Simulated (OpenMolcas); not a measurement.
# Ir⁴⁺ with 6 ligands (fluoride): CASSCF and CASPT2 levels and susceptibility, part 2 of 2

Which state of Ir⁴⁺ lies lowest among these ligands, how large is the field, and what χT follows?

OpenMolcas 26.06; ANO-RCC-VDZP, DKH2, active space 5 electrons in 5 orbitals (5d), orbitals: per spin and parity. Surroundings: 6 ligands (fluoride, bromide on the axis) in tetragonal octahedron coordination (D4h) at 1.9 Å, the axial distance 2.483 Å. A charge of +0.333 e stands 2.4 Å behind each ligand. Ligand basis ANO-RCC-VDZP. The steps go on from the part before.

**7. CASPT2: IPEA 0.25, imaginary shift 0.1 (58 orbitals frozen, the lowest in energy)**

Contents of a.inp:

```
>>> COPY JOB001 $Project.JobIph
&CASPT2
Multistate=1 1
Frozen=26 32
IPEA=0.25
Imaginary=0.1
MaxIter=60
WThr=0.0 0.3 0.05
PrWF=0.5
NoMix
>>> COPY JOB002 $Project.JobIph
&CASPT2
Multistate=24 1 2 3 4 5 6 7 8 9 10 11 12 13 14 15 16 17 18 19 20 21 22
23 24
NoMult
Frozen=26 32
IPEA=0.25
Imaginary=0.1
MaxIter=60
WThr=0.0 0.3 0.05
PrWF=0.5
NoMix
>>> COPY JOB003 $Project.JobIph
&CASPT2
Multistate=75 1 2 3 4 5 6 7 8 9 10 11 12 13 14 15 16 17 18 19 20 21 22
23 24 25 26 27 28 29 30 31 32 33 34 35 36 37 38 39 40 41 42 43 44 45 46
47 48 49 50 51 52 53 54 55 56 57 58 59 60 61 62 63 64 65 66 67 68 69 70
71 72 73 74 75
NoMult
Frozen=26 32
IPEA=0.25
Imaginary=0.1
MaxIter=60
WThr=0.0 0.3 0.05
PrWF=0.5
NoMix
```

Run with:

```sh
> OMP_NUM_THREADS=1 MOLCAS_MEM=2457 MOLCAS_PROJECT=a pymolcas a.inp > a.log
```

Log:

```text
Orbital specifications:
      -----------------------

      Symmetry species                           1   2
                                                ag  au
      Frozen orbitals                           26  32
      Inactive orbitals                         17  15
      Active orbitals                            5   0
      Secondary orbitals                        34  40
      Deleted orbitals                           0   0
      Number of basis functions                 82  87
Type of calculation                        SS-CASPT2
      Fock operator                              state-specific
      IPEA shift                                 0.25
      Real shift                                 0.00
      Imaginary shift                            0.10
      The input orbitals will be transformed to quasi-canonical
Reference energy:      -23418.0589828611
      E2 (Non-variational):      -1.4668016610
      Shift correction:          -0.0017859374
      E2 (Variational):          -1.4685875984
      Total energy:          -23419.5275704595
      Residual norm:              0.0000003993
      Reference weight:           0.69036
      Contributions to the CASPT2 correlation energy
      Active & Virtual Only:         -0.0330092477
      One Inactive Excited:          -0.2303492604
      Two Inactive Excited:          -1.2034431530
::    CASPT2 Root  1     Total energy: -23419.52757046
Orbital specifications:
      -----------------------

      Symmetry species                           1   2
                                                ag  au
      Frozen orbitals                           26  32
      Inactive orbitals                         17  15
      Active orbitals                            5   0
      Secondary orbitals                        34  40
      Deleted orbitals                           0   0
      Number of basis functions                 82  87
Type of calculation                        SS-CASPT2
      Fock operator                              state-specific
      IPEA shift                                 0.25
      Real shift                                 0.00
      Imaginary shift                            0.10
      The input orbitals will be transformed to quasi-canonical
Reference energy:      -23418.1220718505
      E2 (Non-variational):      -1.5030236105
      Shift correction:          -0.0018603280
      E2 (Variational):          -1.5048839385
      Total energy:          -23419.6269557890
      Residual norm:              0.0000003709
      Reference weight:           0.68402
      Contributions to the CASPT2 correlation energy
      Active & Virtual Only:         -0.0398180387
      One Inactive Excited:          -0.2325348504
      Two Inactive Excited:          -1.2306707214
Reference energy:      -23418.1220718500
      E2 (Non-variational):      -1.5030236119
      Shift correction:          -0.0018603279
      E2 (Variational):          -1.5048839397
      Total energy:          -23419.6269557897
      Residual norm:              0.0000003709
      Reference weight:           0.68402
      Contributions to the CASPT2 correlation energy
      Active & Virtual Only:         -0.0398180262
      One Inactive Excited:          -0.2325348461
      Two Inactive Excited:          -1.2306707395
::    CASPT2 Root  1     Total energy: -23419.62695579
::    CASPT2 Root  2     Total energy: -23419.62695579
::    CASPT2 Root  3     Total energy: -23419.61887751
::    CASPT2 Root  4     Total energy: -23419.56798432
::    CASPT2 Root  5     Total energy: -23419.56798434
::    CASPT2 Root  6     Total energy: -23419.53144129
::    CASPT2 Root  7     Total energy: -23419.51422162
::    CASPT2 Root  8     Total energy: -23419.47944507
::    CASPT2 Root  9     Total energy: -23419.47149139
::    CASPT2 Root 10     Total energy: -23419.46528760
::    CASPT2 Root 11     Total energy: -23419.46528841
::    CASPT2 Root 12     Total energy: -23419.45851633
::    CASPT2 Root 13     Total energy: -23419.45957606
::    CASPT2 Root 14     Total energy: -23419.45529524
::    CASPT2 Root 15     Total energy: -23419.42525215
::    CASPT2 Root 16     Total energy: -23419.40868638
::    CASPT2 Root 17     Total energy: -23419.40868638
::    CASPT2 Root 18     Total energy: -23419.36580633
::    CASPT2 Root 19     Total energy: -23419.33140209
::    CASPT2 Root 20     Total energy: -23419.33140207
::    CASPT2 Root 21     Total energy: -23419.33486911
::    CASPT2 Root 22     Total energy: -23419.27965663
::    CASPT2 Root 23     Total energy: -23419.24282960
::    CASPT2 Root 24     Total energy: -23419.24282962
Orbital specifications:
      -----------------------

      Symmetry species                           1   2
                                                ag  au
      Frozen orbitals                           26  32
      Inactive orbitals                         17  15
      Active orbitals                            5   0
      Secondary orbitals                        34  40
      Deleted orbitals                           0   0
      Number of basis functions                 82  87
Type of calculation                        SS-CASPT2
      Fock operator                              state-specific
      IPEA shift                                 0.25
      Real shift                                 0.00
      Imaginary shift                            0.10
      The input orbitals will be transformed to quasi-canonical
Reference energy:      -23418.1908948676
      E2 (Non-variational):      -1.5163777828
      Shift correction:          -0.0018198946
      E2 (Variational):          -1.5181976773
      Total energy:          -23419.7090925449
      Residual norm:              0.0000001399
      Reference weight:           0.68379
      Contributions to the CASPT2 correlation energy
      Active & Virtual Only:         -0.0435840687
      One Inactive Excited:          -0.2322245735
      Two Inactive Excited:          -1.2405691405
Reference energy:      -23418.1677198460
      E2 (Non-variational):      -1.5171112679
      Shift correction:          -0.0020602749
      E2 (Variational):          -1.5191715429
      Total energy:          -23419.6868913889
      Residual norm:              0.0000006378
      Reference weight:           0.68080
      Contributions to the CASPT2 correlation energy
      Active & Virtual Only:         -0.0437944918
      One Inactive Excited:          -0.2355009507
      Two Inactive Excited:          -1.2378158255
::    CASPT2 Root  1     Total energy: -23419.70909254
::    CASPT2 Root  2     Total energy: -23419.68689139
::    CASPT2 Root  3     Total energy: -23419.68689139
::    CASPT2 Root  4     Total energy: -23419.59742331
::    CASPT2 Root  5     Total energy: -23419.60148558
::    CASPT2 Root  6     Total energy: -23419.60148558
::    CASPT2 Root  7     Total energy: -23419.58378763
::    CASPT2 Root  8     Total energy: -23419.58686515
::    CASPT2 Root  9     Total energy: -23419.58686515
::    CASPT2 Root 10     Total energy: -23419.58562822
::    CASPT2 Root 11     Total energy: -23419.59013561
::    CASPT2 Root 12     Total energy: -23419.54747183
::    CASPT2 Root 13     Total energy: -23419.55027316
::    CASPT2 Root 14     Total energy: -23419.53669185
::    CASPT2 Root 15     Total energy: -23419.53669185
::    CASPT2 Root 16     Total energy: -23419.52155099
::    CASPT2 Root 17     Total energy: -23419.52155099
::    CASPT2 Root 18     Total energy: -23419.49319657
::    CASPT2 Root 19     Total energy: -23419.48675608
::    CASPT2 Root 20     Total energy: -23419.48918112
::    CASPT2 Root 21     Total energy: -23419.47228252
::    CASPT2 Root 22     Total energy: -23419.47228253
::    CASPT2 Root 23     Total energy: -23419.47955588
::    CASPT2 Root 24     Total energy: -23419.47173306
::    CASPT2 Root 25     Total energy: -23419.47373603
::    CASPT2 Root 26     Total energy: -23419.46642732
::    CASPT2 Root 27     Total energy: -23419.46146066
::    CASPT2 Root 28     Total energy: -23419.44842388
::    CASPT2 Root 29     Total energy: -23419.44205357
::    CASPT2 Root 30     Total energy: -23419.44205357
```

This run took 11 min in all on 1 thread of Arm Neoverse N1, shared host.

SS-CASPT2: lowest energy less the reference's lowest, -1.5182 hartree; reference weights 0.653 to 0.690.

States without spin-orbit coupling:

```csv
state,degeneracy,E (cm-1)
doublet,1,0
2E,2,4873
4E,2,18027
quartet,1,19800
doublet,2,23617
doublet,1,24509
doublet,1,26108
doublet,2,26826
doublet,1,27097
doublet,1,27501
quartet,2,30970
doublet,1,34857
doublet,1,35472
doublet,2,37838
quartet,1,38990
6A1,1,39839
doublet,2,41161
quartet,1,42769
doublet,1,47384
doublet,1,48265
doublet,1,48797
doublet,1,50377
4A1,1,50402
doublet,1,51655
```

With spin-orbit coupling:

```json
{"E (cm-1)": "0", "Degeneracy": "2", "Label": "", "2S+1": "2", "g": "0.18 2.61 2.61"}
{"E (cm-1)": "7350", "Degeneracy": "2", "Label": "", "2S+1": "2", "g": "0.52 0.52 2.15"}
{"E (cm-1)": "9660", "Degeneracy": "2", "Label": "", "2S+1": "2", "g": "0.17 0.30 0.30"}
{"E (cm-1)": "16800", "Degeneracy": "2", "Label": "", "2S+1": "4", "g": "3.42 3.42 3.53"}
{"E (cm-1)": "20340", "Degeneracy": "2", "Label": "", "2S+1": "4", "g": "0.25 2.75 2.75"}
{"E (cm-1)": "20940", "Degeneracy": "2", "Label": "", "2S+1": "4", "g": "0.41 0.41 1.52"}
{"E (cm-1)": "22940", "Degeneracy": "2", "Label": "", "2S+1": "4", "g": "0.49 0.49 3.26"}
{"E (cm-1)": "23730", "Degeneracy": "2", "Label": "", "2S+1": "4", "g": "0.13 0.13 3.37"}
{"E (cm-1)": "23770", "Degeneracy": "2", "Label": "", "2S+1": "4", "g": "1.04 2.11 2.11"}
{"E (cm-1)": "24810", "Degeneracy": "2", "Label": "", "2S+1": "2", "g": "0.76 0.76 0.77"}
{"E (cm-1)": "26200", "Degeneracy": "2", "Label": "", "2S+1": "2", "g": "0.13 0.13 0.88"}
{"E (cm-1)": "27270", "Degeneracy": "2", "Label": "", "2S+1": "2", "g": "0.99 1.46 1.46"}
{"E (cm-1)": "29910", "Degeneracy": "2", "Label": "E3/2", "2S+1": "4", "g": "2.06 2.06 5.02"}
{"E (cm-1)": "31440", "Degeneracy": "2", "Label": "", "2S+1": "2", "g": "0.54 0.65 0.65"}
{"E (cm-1)": "31690", "Degeneracy": "2", "Label": "", "2S+1": "2", "g": "0.82 0.82 1.15"}
{"E (cm-1)": "32220", "Degeneracy": "2", "Label": "", "2S+1": "2", "g": "0.75 0.88 0.88"}
{"E (cm-1)": "32240", "Degeneracy": "2", "Label": "", "2S+1": "2", "g": "0.61 1.99 1.99"}
{"E (cm-1)": "33050", "Degeneracy": "2", "Label": "", "2S+1": "2", "g": "0.02 0.02 0.58"}
{"E (cm-1)": "33940", "Degeneracy": "2", "Label": "", "2S+1": "4", "g": "0.77 1.91 1.91"}
{"E (cm-1)": "35200", "Degeneracy": "2", "Label": "E1/2", "2S+1": "4", "g": "0.19 0.19 0.67"}
{"E (cm-1)": "36560", "Degeneracy": "2", "Label": "E1/2", "2S+1": "4", "g": "0.29 0.29 4.15"}
{"E (cm-1)": "38490", "Degeneracy": "2", "Label": "", "2S+1": "2", "g": "1.32 1.34 1.34"}
{"E (cm-1)": "39980", "Degeneracy": "2", "Label": "", "2S+1": "2", "g": "1.24 1.24 1.50"}
{"E (cm-1)": "40390", "Degeneracy": "2", "Label": "", "2S+1": "2", "g": "0.52 0.52 2.68"}
```

Powder χT (cm³ K/mol): 0.43 at 2 K, 0.43 at 5 K, 0.43 at 10 K, 0.43 at 20 K, 0.43 at 50 K, 0.44 at 100 K, 0.45 at 150 K, 0.45 at 200 K, 0.46 at 250 K, 0.46 at 300 K.

**8. The methods side by side**

A. CASSCF
B. SS-CASPT2, IPEA 0.25, imaginary shift 0.1 (58 orbitals frozen, the lowest in energy)

```csv
method,ground state,first state of that spin (cm-1),first gap with spin-orbit (cm-1),χT at 300 K
A,doublet,2E 5086,7352.1,0.47
B,doublet,2E 4873,7348.7,0.46
```

**9. Outcome**

What follows sums up all 2 parts.

```
                                            quantity                                                                                 value
                                              method  SS-CASPT2, IPEA 0.25, imaginary shift 0.1 (58 orbitals frozen, the lowest in energy)
                              spin-free ground state                                                   doublet, 1-fold in its orbital part
first state of the same spin within the active space                                                                       2E at 4870 cm⁻¹
                                        lowest level                                                          2-fold, g = 0.18, 2.61, 2.61
                                          next level                                                                           7348.7 cm⁻¹
                                         χT at 300 K                                                                        0.46 cm³ K/mol
                           effective moment at 300 K                                                                               1.93 μB
```

Cost by method:

```csv
method,time of its own steps,time with the reference
A. CASSCF,2.5 min,2.5 min
"B. SS-CASPT2, IPEA 0.25, imaginary shift 0.1 (58 orbitals frozen, the lowest in energy)",11 min,14 min
```

Times are of one thread on a shared host.

The spin-free ground state (doublet) is 1-fold and has less than the highest spin computed. χT at 300 K is 0.46, against 0.38 cm³ K/mol for the spin alone, so orbital moment adds to it. The frozen orbitals are chosen by energy, so an outer shell of the metal can be frozen while a deeper shell elsewhere is correlated. With metal d orbitals alone active, the gaps between spin states are rough; where two lie within a few thousand cm-1, their order is open. The bonds are covalent and no ligand orbital is active, so the numbers are rough.
